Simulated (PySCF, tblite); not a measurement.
# C₂H₃GaO: diradical character, part 2 of 4

tblite 0.8.0 and PySCF 2.14.0. Atoms count from 0. Earlier steps stand in the parts before.

## Step 8: Diradical character: B3LYP/def2-SVP, geometry of multiplicity 3

What the job is given:

```
{"job": {"kind": "bs", "xc": "B3LYP", "basis": "def2-SVP", "rks": true, "grid": 1}, "charge": 0, "high_spin_multiplicity": 3}
Ga     2.056208    -1.254576    -0.116021
C      0.733691     0.363499     0.002226
C     -0.705516    -0.079929     0.013091
O      1.134965     1.500884     0.051636
H     -1.192507     0.281893     0.933995
H     -0.796628    -1.175323    -0.035368
H     -1.230313     0.363452    -0.849559
```

Method: B3LYP/def2-SVP high-spin, broken-symmetry and restricted single points, gas phase.

Log:

```text
high-spin state, multiplicity 3
final grid: 30376 points
cycle   1  E = -2077.6966842000  dE = -2.457e-02  |g| = 2.169e-01  |ddm| = 5.775e-01
cycle   2  E = -2077.6710771608  dE =  2.561e-02  |g| = 3.414e-01  |ddm| = 3.599e-01
cycle   3  E = -2077.7106560433  dE = -3.958e-02  |g| = 7.872e-02  |ddm| = 2.698e-01
cycle   4  E = -2077.7129172069  dE = -2.261e-03  |g| = 1.658e-02  |ddm| = 6.342e-02
cycle   5  E = -2077.7132067230  dE = -2.895e-04  |g| = 1.551e-02  |ddm| = 5.881e-02
cycle   6  E = -2077.7134924671  dE = -2.857e-04  |g| = 6.319e-03  |ddm| = 4.085e-02
cycle   7  E = -2077.7135687303  dE = -7.626e-05  |g| = 1.004e-03  |ddm| = 3.602e-02
cycle   8  E = -2077.7135704573  dE = -1.727e-06  |g| = 3.873e-04  |ddm| = 4.903e-03
cycle   9  E = -2077.7135705669  dE = -1.096e-07  |g| = 2.733e-04  |ddm| = 8.004e-04
cycle  10  E = -2077.7135706092  dE = -4.224e-08  |g| = 1.265e-04  |ddm| = 3.622e-04
cycle  11  E = -2077.7135706194  dE = -1.028e-08  |g| = 3.484e-05  |ddm| = 3.148e-04
cycle  12  E = -2077.7135706204  dE = -9.786e-10  |g| = 1.182e-05  |ddm| = 1.245e-04
converged SCF energy = -2077.7135706204

broken-symmetry state, M_S = 0, start: spins of the second site flipped
final grid: 30376 points
cycle   1  E = -2077.7072790458  dE = -2.315e-03  |g| = 1.272e-02  |ddm| = 1.113e-01
cycle   2  E = -2077.7072294272  dE =  4.962e-05  |g| = 2.097e-02  |ddm| = 5.988e-02
cycle   3  E = -2077.7075997200  dE = -3.703e-04  |g| = 7.133e-03  |ddm| = 4.781e-02
cycle   4  E = -2077.7082527299  dE = -6.530e-04  |g| = 9.350e-03  |ddm| = 1.073e-01
cycle   5  E = -2077.7082549635  dE = -2.234e-06  |g| = 9.357e-03  |ddm| = 2.685e-04
cycle   6  E = -2077.7074611768  dE =  7.938e-04  |g| = 2.102e-03  |ddm| = 1.862e-01
cycle   7  E = -2077.7074627696  dE = -1.593e-06  |g| = 1.113e-03  |ddm| = 9.918e-03
cycle   8  E = -2077.7074639236  dE = -1.154e-06  |g| = 3.656e-04  |ddm| = 2.445e-03
cycle   9  E = -2077.7074637590  dE =  1.647e-07  |g| = 5.338e-04  |ddm| = 4.638e-03
cycle  10  E = -2077.7074639819  dE = -2.229e-07  |g| = 8.403e-05  |ddm| = 8.981e-04
cycle  11  E = -2077.7074639892  dE = -7.286e-09  |g| = 3.409e-05  |ddm| = 3.438e-04
converged SCF energy = -2077.7074639892

<S^2> high spin = 2.0056, broken symmetry = 1.0093
E(HS) - E(BS) = -1340.25 cm-1
J_noodleman = 1340.25 cm-1
J_unprojected = 670.13 cm-1
J_yamaguchi = 1345.17 cm-1

restricted closed-shell singlet
final grid: 30376 points
cycle   1  E = -2077.7255424682  dE =  9.371e-03  |g| = 2.693e-01  |ddm| = 7.614e-01
cycle   2  E = -2077.6915487678  dE =  3.399e-02  |g| = 4.957e-01  |ddm| = 9.385e-01
cycle   3  E = -2077.7418225407  dE = -5.027e-02  |g| = 7.253e-02  |ddm| = 5.290e-01
cycle   4  E = -2077.7431801411  dE = -1.358e-03  |g| = 1.197e-02  |ddm| = 8.953e-02
cycle   5  E = -2077.7432097014  dE = -2.956e-05  |g| = 3.404e-03  |ddm| = 1.303e-02
cycle   6  E = -2077.7432112611  dE = -1.560e-06  |g| = 6.333e-04  |ddm| = 2.383e-03
cycle   7  E = -2077.7432113792  dE = -1.180e-07  |g| = 1.379e-04  |ddm| = 1.419e-03
cycle   8  E = -2077.7432113880  dE = -8.806e-09  |g| = 6.065e-05  |ddm| = 4.025e-04
converged SCF energy = -2077.7432113880
```

Run time: 5.4 s. Hardware: 1 thread of Arm Neoverse V2, shared host; peak memory 0.37 GiB.

J and the spin gap of this run are not to be taken as properties: a closed-shell solution lies below the broken-symmetry one.

In short:

```tsv
quantity	value
closed shell less high spin	-18.6 kcal/mol
```

## Step 9: Diradical character: TPSSh/def2-SVP, geometry of multiplicity 3

The job, as its differences from that of step 8:

```diff
@@ -1,2 +1,2 @@
-{"job": {"kind": "bs", "xc": "B3LYP", "basis": "def2-SVP", "rks": true, "grid": 1}, "charge": 0, "high_spin_multiplicity": 3}
+{"job": {"kind": "bs", "xc": "TPSSh", "basis": "def2-SVP", "rks": true, "grid": 2}, "charge": 0, "high_spin_multiplicity": 3}
 Ga     2.056208    -1.254576    -0.116021
```

Level: TPSSh/def2-SVP high-spin, broken-symmetry and restricted single points, gas phase.

Log:

```text
high-spin state, multiplicity 3
final grid: 63032 points
cycle   1  E = -2077.6293119043  dE = -1.844e-02  |g| = 2.568e-01  |ddm| = 5.560e-01
cycle   2  E = -2077.5762386655  dE =  5.307e-02  |g| = 4.489e-01  |ddm| = 4.605e-01
cycle   3  E = -2077.6465257554  dE = -7.029e-02  |g| = 1.043e-01  |ddm| = 3.619e-01
cycle   4  E = -2077.6502055698  dE = -3.680e-03  |g| = 2.197e-02  |ddm| = 8.834e-02
cycle   5  E = -2077.6504643930  dE = -2.588e-04  |g| = 1.796e-02  |ddm| = 6.455e-02
cycle   6  E = -2077.6507702152  dE = -3.058e-04  |g| = 6.079e-03  |ddm| = 3.773e-02
cycle   7  E = -2077.6508266863  dE = -5.647e-05  |g| = 1.199e-03  |ddm| = 2.847e-02
cycle   8  E = -2077.6508291598  dE = -2.474e-06  |g| = 5.007e-04  |ddm| = 5.931e-03
cycle   9  E = -2077.6508293090  dE = -1.492e-07  |g| = 2.288e-04  |ddm| = 9.520e-04
cycle  10  E = -2077.6508293381  dE = -2.907e-08  |g| = 1.126e-04  |ddm| = 2.950e-04
cycle  11  E = -2077.6508293460  dE = -7.931e-09  |g| = 2.881e-05  |ddm| = 2.442e-04
converged SCF energy = -2077.6508293460

broken-symmetry state, M_S = 0, start: spins of the second site flipped
final grid: 63032 points
cycle   1  E = -2077.6679875548  dE = -2.780e-02  |g| = 7.535e-02  |ddm| = 7.449e-01
cycle   2  E = -2077.6627072123  dE =  5.280e-03  |g| = 1.439e-01  |ddm| = 3.471e-01
cycle   3  E = -2077.6731446188  dE = -1.044e-02  |g| = 3.378e-02  |ddm| = 2.090e-01
cycle   4  E = -2077.6739166844  dE = -7.721e-04  |g| = 1.382e-02  |ddm| = 5.969e-02
cycle   5  E = -2077.6745187119  dE = -6.020e-04  |g| = 7.369e-03  |ddm| = 7.972e-02
cycle   6  E = -2077.6749157751  dE = -3.971e-04  |g| = 5.424e-03  |ddm| = 7.970e-02
cycle   7  E = -2077.6752874521  dE = -3.717e-04  |g| = 2.600e-03  |ddm| = 1.208e-01
cycle   8  E = -2077.6754126545  dE = -1.252e-04  |g| = 1.486e-03  |ddm| = 7.282e-02
cycle   9  E = -2077.6754615409  dE = -4.889e-05  |g| = 9.537e-04  |ddm| = 4.800e-02
cycle  10  E = -2077.6754852781  dE = -2.374e-05  |g| = 4.759e-04  |ddm| = 4.407e-02
cycle  11  E = -2077.6754896726  dE = -4.395e-06  |g| = 1.897e-04  |ddm| = 1.953e-02
cycle  12  E = -2077.6754903746  dE = -7.019e-07  |g| = 1.108e-04  |ddm| = 8.700e-03
cycle  13  E = -2077.6754904315  dE = -5.688e-08  |g| = 7.622e-05  |ddm| = 3.915e-03
cycle  14  E = -2077.6754904402  dE = -8.784e-09  |g| = 2.903e-05  |ddm| = 9.884e-04
converged SCF energy = -2077.6754904402

<S^2> high spin = 2.0055, broken symmetry = 0.0000
E(HS) - E(BS) = 5412.48 cm-1
J_noodleman = -5412.48 cm-1
J_unprojected = -2706.24 cm-1
J_yamaguchi = -2698.83 cm-1

restricted closed-shell singlet
final grid: 63032 points
cycle   1  E = -2077.6544787181  dE =  1.354e-02  |g| = 2.888e-01  |ddm| = 7.626e-01
cycle   2  E = -2077.6000795416  dE =  5.440e-02  |g| = 5.912e-01  |ddm| = 1.068e+00
cycle   3  E = -2077.6735161193  dE = -7.344e-02  |g| = 8.336e-02  |ddm| = 6.168e-01
cycle   4  E = -2077.6754132119  dE = -1.897e-03  |g| = 1.871e-02  |ddm| = 1.196e-01
cycle   5  E = -2077.6754867829  dE = -7.357e-05  |g| = 4.858e-03  |ddm| = 1.923e-02
cycle   6  E = -2077.6754902026  dE = -3.420e-06  |g| = 9.781e-04  |ddm| = 3.604e-03
cycle   7  E = -2077.6754904307  dE = -2.280e-07  |g| = 2.004e-04  |ddm| = 1.868e-03
cycle   8  E = -2077.6754904390  dE = -8.336e-09  |g| = 9.373e-05  |ddm| = 3.688e-04
converged SCF energy = -2077.6754904390
```

Run time: 16 s. Hardware: 1 thread of Arm Neoverse V2, shared host; peak memory 0.43 GiB.

The broken-symmetry state collapsed to a closed shell, so its J has no meaning.

Key values:

```tsv
quantity	value
closed shell less high spin	-15.5 kcal/mol
```

## Step 10: Diradical character: CASSCF and SC-NEVPT2/ANO-RCC-MB, X2C (4,4), geometry of multiplicity 3

The job, as its differences from that of step 9:

```diff
@@ -1,2 +1,2 @@
-{"job": {"kind": "bs", "xc": "TPSSh", "basis": "def2-SVP", "rks": true, "grid": 2}, "charge": 0, "high_spin_multiplicity": 3}
+{"job": {"kind": "cas", "basis": "ANO-RCC-MB", "active": "natural", "max": 4, "thr": 0.006, "orbitals": "high", "x2c": true}, "charge": 0, "high_spin_multiplicity": 3}
 Ga     2.056208    -1.254576    -0.116021
```

Method: CASSCF and SC-NEVPT2/ANO-RCC-MB spin states, scalar X2C, gas phase.

Log:

```text
start orbitals: natural orbitals of the high-spin HF determinant (converged)
active space: 4 electrons in 4 orbitals, 25 closed; orbitals optimised for multiplicities 3
macro   0  E = -2094.3816386271  dE =  0.000e+00  |g| = 2.731e-02
macro   1  E = -2094.3822575303  dE = -6.189e-04  |g| = 1.393e-02
macro   2  E = -2094.3827457239  dE = -4.882e-04  |g| = 1.421e-02
macro   3  E = -2094.3828867869  dE = -1.411e-04  |g| = 8.768e-03
macro   4  E = -2094.3831435472  dE = -2.568e-04  |g| = 8.777e-03
macro   5  E = -2094.3832843738  dE = -1.408e-04  |g| = 1.126e-02
macro   6  E = -2094.3833940250  dE = -1.097e-04  |g| = 8.340e-03
macro   7  E = -2094.3834460517  dE = -5.203e-05  |g| = 6.113e-03
macro   8  E = -2094.3835879588  dE = -1.419e-04  |g| = 1.195e-02
macro   9  E = -2094.3835220107  step rejected
macro  10  E = -2094.3839505166  dE = -3.626e-04  |g| = 3.352e-02
macro  11  E = -2094.3743511584  step rejected
macro  12  E = -2094.3842007506  dE = -2.502e-04  |g| = 6.898e-02
macro  13  E = -2094.3844113719  dE = -2.106e-04  |g| = 6.424e-02
macro  14  E = -2094.3848719845  dE = -4.606e-04  |g| = 7.351e-02
macro  15  E = -2094.3861324907  dE = -1.261e-03  |g| = 1.262e-01
macro  16  E = -2094.3874025560  dE = -1.270e-03  |g| = 1.313e-01
macro  17  E = -2094.3921757512  dE = -4.773e-03  |g| = 5.660e-02
macro  18  E = -2094.3935445800  dE = -1.369e-03  |g| = 3.614e-02
macro  19  E = -2094.3940510938  dE = -5.065e-04  |g| = 2.241e-02
macro  20  E = -2094.3947429750  dE = -6.919e-04  |g| = 2.441e-02
macro  21  E = -2094.3949114318  dE = -1.685e-04  |g| = 1.435e-02
macro  22  E = -2094.3949980973  dE = -8.667e-05  |g| = 5.234e-03
macro  23  E = -2094.3950115223  dE = -1.343e-05  |g| = 3.334e-03
macro  24  E = -2094.3950172218  dE = -5.699e-06  |g| = 1.985e-03
macro  25  E = -2094.3950197967  dE = -2.575e-06  |g| = 1.760e-03
macro  26  E = -2094.3950217985  dE = -2.002e-06  |g| = 1.489e-03
macro  27  E = -2094.3950227662  dE = -9.678e-07  |g| = 9.921e-04
macro  28  E = -2094.3950236132  dE = -8.469e-07  |g| = 9.243e-04
macro  29  E = -2094.3950245365  dE = -9.234e-07  |g| = 1.348e-03
macro  30  E = -2094.3950256443  dE = -1.108e-06  |g| = 1.530e-03
macro  31  E = -2094.3950261756  dE = -5.313e-07  |g| = 7.549e-04
macro  32  E = -2094.3950264147  dE = -2.392e-07  |g| = 3.553e-04
macro  33  E = -2094.3950264901  dE = -7.536e-08  |g| = 2.701e-04
CASSCF converged, mean energy = -2094.3950264901
2S+1 = 3  root 0  E(CAS) = -2094.39502649  E(NEVPT2) = -2094.55604779  occupations 1.964 1.001 1.000 0.035
2S+1 = 3  root 1  E(CAS) = -2094.21339000  E(NEVPT2) = -2094.39275161  occupations 1.594 1.165 1.000 0.241
2S+1 = 1  root 0  E(CAS) = -2094.44693786  E(NEVPT2) = -2094.60415569  occupations 1.978 1.952 0.036 0.033
2S+1 = 1  root 1  E(CAS) = -2094.35848939  E(NEVPT2) = -2094.52195917  occupations 1.958 1.000 1.000 0.042
2S+1 = 1  root 2  E(CAS) = -2094.21654297  E(NEVPT2) = -2094.39840489  occupations 1.984 1.907 0.101 0.008
D(spin-spin) = 0.1298 cm-1, E/D = 0.090
D(spin-orbit) = -3.6466 cm-1, D(total) = -3.5169 cm-1, E/D = 0.003
```

It took 4.7 s on 1 thread of Arm Neoverse V2, shared host; peak memory 0.43 GiB.

J and the spin gap of this run are not to be taken as properties: the orbitals were optimised for multiplicity 3 alone, so the other state lies too high.

## Step 11: Diradical character: B3LYP/6-311G** in methanol, other SCF options, geometry of multiplicity 3

What the job is given:

```
{"job": {"kind": "bs", "xc": "B3LYP", "basis": "6-311G**", "rks": true, "grid": 1, "scf": {"level_shift": 0.1, "damp": 0.3, "max_cycle": 92}, "solvent": "methanol", "x2c": false}, "charge": 0, "high_spin_multiplicity": 3}
Ga     2.056208    -1.254576    -0.116021
C      0.733691     0.363499     0.002226
C     -0.705516    -0.079929     0.013091
O      1.134965     1.500884     0.051636
H     -1.192507     0.281893     0.933995
H     -0.796628    -1.175323    -0.035368
H     -1.230313     0.363452    -0.849559
```

With the program's defaults for keys left out, this is: B3LYP/6-311G** high-spin, broken-symmetry and restricted single points, IEF-PCM methanol.

Log:

```text
high-spin state, multiplicity 3
damping 0.30 in the first 6 cycles
final grid: 30376 points
cycle   1  E = -2077.8794051349  dE = -1.121e+00  |g| = 1.211e+00  |ddm| = 1.622e+00
cycle   2  E = -2077.9404014945  dE = -6.100e-02  |g| = 7.491e-01  |ddm| = 8.680e-01
cycle   3  E = -2077.9913093478  dE = -5.091e-02  |g| = 6.075e-01  |ddm| = 6.432e-01
cycle   4  E = -2078.0207375562  dE = -2.943e-02  |g| = 4.823e-01  |ddm| = 5.001e-01
cycle   5  E = -2078.0432082231  dE = -2.247e-02  |g| = 3.943e-01  |ddm| = 4.104e-01
cycle   6  E = -2077.9318368237  dE =  1.114e-01  |g| = 6.931e-01  |ddm| = 5.253e-01
cycle   7  E = -2077.6910874011  dE =  2.407e-01  |g| = 1.162e+00  |ddm| = 8.656e-01
cycle   8  E = -2078.0716709877  dE = -3.806e-01  |g| = 1.955e-01  |ddm| = 4.107e-01
cycle   9  E = -2078.0877532166  dE = -1.608e-02  |g| = 3.204e-02  |ddm| = 1.428e-01
cycle  10  E = -2078.0879421775  dE = -1.890e-04  |g| = 1.665e-02  |ddm| = 2.613e-02
cycle  11  E = -2078.0880271314  dE = -8.495e-05  |g| = 7.728e-03  |ddm| = 1.438e-02
cycle  12  E = -2078.0880533750  dE = -2.624e-05  |g| = 3.466e-03  |ddm| = 6.679e-03
cycle  13  E = -2078.0880622132  dE = -8.838e-06  |g| = 6.200e-04  |ddm| = 5.503e-03
cycle  14  E = -2078.0880632527  dE = -1.039e-06  |g| = 3.114e-04  |ddm| = 2.233e-03
cycle  15  E = -2078.0880634425  dE = -1.898e-07  |g| = 1.349e-04  |ddm| = 8.546e-04
cycle  16  E = -2078.0880634831  dE = -4.058e-08  |g| = 5.921e-05  |ddm| = 3.981e-04
cycle  17  E = -2078.0880634934  dE = -1.036e-08  |g| = 3.192e-05  |ddm| = 2.184e-04
cycle  18  E = -2078.0880634973  dE = -3.863e-09  |g| = 2.030e-05  |ddm| = 1.449e-04
level shift removed, Fock matrix diagonalised once more
converged SCF energy = -2078.0880634973

broken-symmetry state, M_S = 0, start: spins of the second site flipped
damping 0.30 in the first 6 cycles
final grid: 30376 points
cycle   1  E = -2078.0982334554  dE = -1.945e-02  |g| = 4.527e-02  |ddm| = 2.490e-01
cycle   2  E = -2078.1045331190  dE = -6.300e-03  |g| = 3.041e-02  |ddm| = 1.061e-01
cycle   3  E = -2078.1086094949  dE = -4.076e-03  |g| = 2.606e-02  |ddm| = 8.046e-02
cycle   4  E = -2078.1115024761  dE = -2.893e-03  |g| = 2.161e-02  |ddm| = 6.706e-02
cycle   5  E = -2078.1136448815  dE = -2.142e-03  |g| = 1.902e-02  |ddm| = 5.650e-02
cycle   6  E = -2078.1163075267  dE = -2.663e-03  |g| = 1.716e-02  |ddm| = 8.463e-02
cycle   7  E = -2078.1179971830  dE = -1.690e-03  |g| = 1.950e-02  |ddm| = 6.759e-02
cycle   8  E = -2078.1189839480  dE = -9.868e-04  |g| = 1.148e-02  |ddm| = 4.266e-02
cycle   9  E = -2078.1210187545  dE = -2.035e-03  |g| = 9.940e-03  |ddm| = 1.236e-01
cycle  10  E = -2078.1218417574  dE = -8.230e-04  |g| = 6.309e-03  |ddm| = 7.288e-02
cycle  11  E = -2078.1222769541  dE = -4.352e-04  |g| = 5.042e-03  |ddm| = 5.635e-02
cycle  12  E = -2078.1225464113  dE = -2.695e-04  |g| = 4.042e-03  |ddm| = 5.391e-02
cycle  13  E = -2078.1226453449  dE = -9.893e-05  |g| = 2.660e-03  |ddm| = 3.002e-02
cycle  14  E = -2078.1226896702  dE = -4.433e-05  |g| = 1.689e-03  |ddm| = 2.151e-02
cycle  15  E = -2078.1227070426  dE = -1.737e-05  |g| = 1.072e-03  |ddm| = 1.424e-02
cycle  16  E = -2078.1227126861  dE = -5.643e-06  |g| = 5.917e-04  |ddm| = 6.776e-03
cycle  17  E = -2078.1227147435  dE = -2.057e-06  |g| = 3.658e-04  |ddm| = 4.329e-03
cycle  18  E = -2078.1227156004  dE = -8.569e-07  |g| = 2.132e-04  |ddm| = 3.087e-03
cycle  19  E = -2078.1227158567  dE = -2.564e-07  |g| = 1.116e-04  |ddm| = 1.442e-03
cycle  20  E = -2078.1227159425  dE = -8.576e-08  |g| = 6.384e-05  |ddm| = 9.046e-04
cycle  21  E = -2078.1227159705  dE = -2.799e-08  |g| = 3.776e-05  |ddm| = 5.632e-04
cycle  22  E = -2078.1227159784  dE = -7.934e-09  |g| = 2.075e-05  |ddm| = 2.940e-04
level shift removed, Fock matrix diagonalised once more
converged SCF energy = -2078.1227159784

<S^2> high spin = 2.0054, broken symmetry = 0.0000
E(HS) - E(BS) = 7605.34 cm-1
J_noodleman = -7605.34 cm-1
J_unprojected = -3802.67 cm-1
J_yamaguchi = -3792.38 cm-1

restricted closed-shell singlet
damping 0.30 in the first 6 cycles
final grid: 30376 points
cycle   1  E = -2078.1179778863  dE = -1.902e-03  |g| = 1.540e-01  |ddm| = 3.246e-01
cycle   2  E = -2078.1216973827  dE = -3.719e-03  |g| = 7.708e-02  |ddm| = 1.507e-01
cycle   3  E = -2078.1222565674  dE = -5.592e-04  |g| = 5.271e-02  |ddm| = 7.249e-02
cycle   4  E = -2078.1224435699  dE = -1.870e-04  |g| = 4.045e-02  |ddm| = 4.669e-02
cycle   5  E = -2078.1225460360  dE = -1.025e-04  |g| = 3.195e-02  |ddm| = 3.546e-02
cycle   6  E = -2078.1222355428  dE =  3.105e-04  |g| = 5.371e-02  |ddm| = 4.270e-02
cycle   7  E = -2078.1212948819  dE =  9.407e-04  |g| = 9.211e-02  |ddm| = 7.265e-02
cycle   8  E = -2078.1226881984  dE = -1.393e-03  |g| = 1.112e-02  |ddm| = 3.866e-02
cycle   9  E = -2078.1227150552  dE = -2.686e-05  |g| = 1.894e-03  |ddm| = 7.175e-03
cycle  10  E = -2078.1227158804  dE = -8.252e-07  |g| = 5.214e-04  |ddm| = 1.479e-03
cycle  11  E = -2078.1227159675  dE = -8.709e-08  |g| = 1.389e-04  |ddm| = 7.329e-04
cycle  12  E = -2078.1227159780  dE = -1.045e-08  |g| = 4.065e-05  |ddm| = 2.803e-04
cycle  13  E = -2078.1227159803  dE = -2.319e-09  |g| = 1.544e-05  |ddm| = 1.407e-04
level shift removed, Fock matrix diagonalised once more
converged SCF energy = -2078.1227159803
```

It took 13 s on 1 thread of Arm Neoverse V2, shared host; peak memory 0.48 GiB.

The broken-symmetry state collapsed to a closed shell, so its J has no meaning.

From this job:

```tsv
quantity	value
closed shell less high spin	-21.7 kcal/mol
```

## Step 12: Diradical character: CASSCF and SC-NEVPT2/def2-SVP (2,2), geometry of multiplicity 1

What the job is given:

```
{"job": {"kind": "cas", "basis": "def2-SVP", "active": "magnetic"}, "charge": 0, "high_spin_multiplicity": 3}
Ga     2.640542    -0.700024    -0.104006
C      0.647490    -0.064152    -0.020871
C     -0.847952    -0.082987     0.017992
O      1.243465     1.025623     0.021362
H     -1.191673     0.425716     0.934528
H     -1.254338    -1.101792    -0.013669
H     -1.237633     0.497516    -0.835336
```

Level: CASSCF and SC-NEVPT2/def2-SVP spin states, gas phase.

Log:

```text
start orbitals: natural orbitals of the high-spin HF determinant (converged)
active space: 2 electrons in 2 orbitals, 26 closed; orbitals optimised for multiplicities 3 1
macro   0  E = -2075.1543396202  dE =  0.000e+00  |g| = 1.693e-01
macro   1  E = -2075.1576272117  dE = -3.288e-03  |g| = 6.835e-02
macro   2  E = -2075.1582712082  dE = -6.440e-04  |g| = 4.468e-02
macro   3  E = -2075.1584465740  dE = -1.754e-04  |g| = 1.289e-02
macro   4  E = -2075.1584937093  dE = -4.714e-05  |g| = 7.663e-03
macro   5  E = -2075.1585081056  dE = -1.440e-05  |g| = 4.616e-03
macro   6  E = -2075.1585128535  dE = -4.748e-06  |g| = 2.253e-03
macro   7  E = -2075.1585140950  dE = -1.242e-06  |g| = 1.174e-03
macro   8  E = -2075.1585142590  dE = -1.640e-07  |g| = 4.291e-04
macro   9  E = -2075.1585142863  dE = -2.730e-08  |g| = 1.282e-04
CASSCF converged, mean energy = -2075.1585142863
2S+1 = 3  root 0  E(CAS) = -2075.11903996  E(NEVPT2) = -2075.76136881  occupations 1.000 1.000
2S+1 = 1  root 0  E(CAS) = -2075.19798861  E(NEVPT2) = -2075.84174078  occupations 1.984 0.016
2S+1 = 1  root 1  E(CAS) = -2075.06970800  E(NEVPT2) = -2075.73173289  occupations 1.000 1.000
2S+1 = 1  root 2  E(CAS) = -2074.92357911  E(NEVPT2) = -2075.60823500  occupations 1.984 0.016
D(spin-spin) = 0.4196 cm-1, E/D = 0.079
D(spin-orbit) = -0.0493 cm-1, D(total) = 0.4428 cm-1, E/D = 0.020
```

Wall time 2.8 s (1 thread of Arm Neoverse V2, shared host); peak memory 0.48 GiB.

Key values:

```tsv
quantity	value
low less high spin (NEVPT2)	-50.4 kcal/mol
diradical index y0	0.02
zero-field D	0.443 cm⁻¹
```

## Step 13: Diradical character: CASSCF and SC-NEVPT2/def2-SVP (4,4), geometry of multiplicity 1

The job, as its differences from that of step 12:

```diff
@@ -1,2 +1,2 @@
-{"job": {"kind": "cas", "basis": "def2-SVP", "active": "magnetic"}, "charge": 0, "high_spin_multiplicity": 3}
+{"job": {"kind": "cas", "basis": "def2-SVP", "active": "natural", "max": 8}, "charge": 0, "high_spin_multiplicity": 3}
 Ga     2.640542    -0.700024    -0.104006
```

Method: CASSCF and SC-NEVPT2/def2-SVP spin states, gas phase.

Log:

```text
start orbitals: natural orbitals of the high-spin HF determinant (converged)
active space: 4 electrons in 4 orbitals, 25 closed; orbitals optimised for multiplicities 3 1
macro   0  E = -2075.1655663737  dE =  0.000e+00  |g| = 1.623e-01
macro   1  E = -2075.1688332298  dE = -3.267e-03  |g| = 6.230e-02
macro   2  E = -2075.1699439336  dE = -1.111e-03  |g| = 3.701e-02
macro   3  E = -2075.1711891582  dE = -1.245e-03  |g| = 5.862e-02
macro   4  E = -2075.1714871663  dE = -2.980e-04  |g| = 5.333e-02
macro   5  E = -2075.1722782275  dE = -7.911e-04  |g| = 2.113e-02
macro   6  E = -2075.1724263120  dE = -1.481e-04  |g| = 9.143e-03
macro   7  E = -2075.1724958648  dE = -6.955e-05  |g| = 8.964e-03
macro   8  E = -2075.1725231891  dE = -2.732e-05  |g| = 6.720e-03
macro   9  E = -2075.1725351706  dE = -1.198e-05  |g| = 3.431e-03
macro  10  E = -2075.1725380710  dE = -2.900e-06  |g| = 1.948e-03
macro  11  E = -2075.1725389599  dE = -8.889e-07  |g| = 8.735e-04
macro  12  E = -2075.1725391698  dE = -2.099e-07  |g| = 4.172e-04
macro  13  E = -2075.1725392241  dE = -5.429e-08  |g| = 2.197e-04
CASSCF converged, mean energy = -2075.1725392241
2S+1 = 3  root 0  E(CAS) = -2075.13399143  E(NEVPT2) = -2075.76118373  occupations 1.947 1.000 1.000 0.053
2S+1 = 3  root 1  E(CAS) = -2075.03320942  E(NEVPT2) = -2075.68475117  occupations 1.983 1.000 0.998 0.019
2S+1 = 1  root 0  E(CAS) = -2075.21108702  E(NEVPT2) = -2075.84187402  occupations 1.983 1.955 0.045 0.016
2S+1 = 1  root 1  E(CAS) = -2075.08833325  E(NEVPT2) = -2075.73388980  occupations 1.937 1.001 0.999 0.063
2S+1 = 1  root 2  E(CAS) = -2074.99079005  E(NEVPT2) = -2075.64662906  occupations 1.503 1.145 1.000 0.352
D(spin-spin) = 0.4051 cm-1, E/D = 0.086
D(spin-orbit) = 0.6880 cm-1, D(total) = -0.7449 cm-1, E/D = 0.054
```

Wall time 1.7 s (1 thread of Arm Neoverse V2, shared host); peak memory 0.31 GiB.

In short:

```tsv
quantity	value
low less high spin (NEVPT2)	-50.6 kcal/mol
diradical index y0	0.05
zero-field D	-0.745 cm⁻¹
```

(Part 2 of 4 ends here.)
